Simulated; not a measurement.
This script for energies of removing a hydrogen of CH₆AlAs, SMILES C[AsH][AlH2] with the Python package of the program (0.2.0) holds a mistake.

`ch6alas.py`
```python
"""X-H bond energies and deprotonation of CH6AlAs without relaxation."""

import dft

BASIS = "6-31G*"
XC = "hf"


def energy_of(molecule, charge=0, unpaired=0):
    calc = molecule.calculation().basis(gaussian=BASIS).functional(XC)
    if charge:
        calc = calc.charge(charge)
    if unpaired:
        calc = calc.spin("collinear", total=unpaired)
    report = calc.run(cores=2, threads=1).report
    if report["published_state_doubts"]:
        print("  doubts:", report["published_state_doubts"])
    return report["free_energy_ev"]

def without(molecule, index):
    rest = dft.Crystal.molecule()
    for i, site in enumerate(molecule.cartesian_sites):
        if i != index:
            rest = rest.atom(site.symbol, site.position_ang)
    return rest

geometry = (
    dft.Crystal.molecule()
    .atom("C", [-0.5247, 0.9093, -0.8929])
    .atom("As", [0.8731, -0.3812, -0.9803])
    .atom("Al", [0.2122, -1.3932, 1.1437])
    .atom("H", [-0.3574, 1.7042, -1.7231])
    .atom("H", [-1.549, 0.44, -1.0548])
    .atom("H", [-0.5573, 1.4984, 0.0698])
    .atom("H", [1.9348, 0.5884, -0.3031])
    .atom("H", [0.1675, -2.9653, 1.2773])
    .atom("H", [-0.1107, -0.4467, 2.4463])
)

whole = energy_of(geometry, 0)
hydrogen = energy_of(dft.Crystal.molecule().atom("H", (0, 0, 0)), 0, 1)
print(f"E(molecule) = {whole:.5f} eV, E(H) = {hydrogen:.5f} eV")
for index in [5, 6, 8]:
    radical = energy_of(without(geometry, index), 0, 1)
    print(f"H{index}: homolysis {96.485332 * (radical + hydrogen - whole):.1f} kJ/mol")
    anion = energy_of(without(geometry, index), -1)
    print(f"H{index}: loss of a proton {96.485332 * (anion - whole):.1f} kJ/mol")
```

```console
$ python ch6alas.py
Traceback (most recent call last):
  File "ch6alas.py", line 40, in <module>
    whole = energy_of(geometry, 0)
  File "ch6alas.py", line 15, in energy_of
    report = calc.run(cores=2, threads=1).report
             ~~~~~~~~^^^^^^^^^^^^^^^^^^^^
TypeError: Calculation.run() got an unexpected keyword argument 'cores'
$ echo $?
1
```

Why does it end like this?

The fault: run() has no such keyword. Mended:

```diff
--- before
+++ after
@@ -14,3 +14,3 @@
         calc = calc.spin("collinear", total=unpaired)
-    report = calc.run(cores=2, threads=1).report
+    report = calc.run(threads=1).report
     if report["published_state_doubts"]:
```

After the fix:

```console
$ python ch6alas.py
E(molecule) = -68494.89504 eV, E(H) = -13.55761 eV
H5: homolysis 356.3 kJ/mol
H5: loss of a proton 1776.7 kJ/mol
H6: homolysis 213.4 kJ/mol
H6: loss of a proton 1505.9 kJ/mol
H8: homolysis 273.3 kJ/mol
H8: loss of a proton 1608.3 kJ/mol
```

What to keep in mind:
- Total energies depend on the basis set; only differences at equal settings carry meaning.
- The geometry is a force-field or estimated start, not a minimum of this method, and the basis set is short of its limit. All parts are taken at fixed geometry, without zero-point energy.
- Hartree-Fock leaves correlation out, so bond, atomisation and ionisation energies come out well too low.
- Anions want diffuse functions, which this basis lacks.
- Finished in 12 s on 1 thread of Arm Neoverse V2 (shared host), peak memory 0.24 GiB.

(Lines on the test bed's own set-up are left out of the output.)
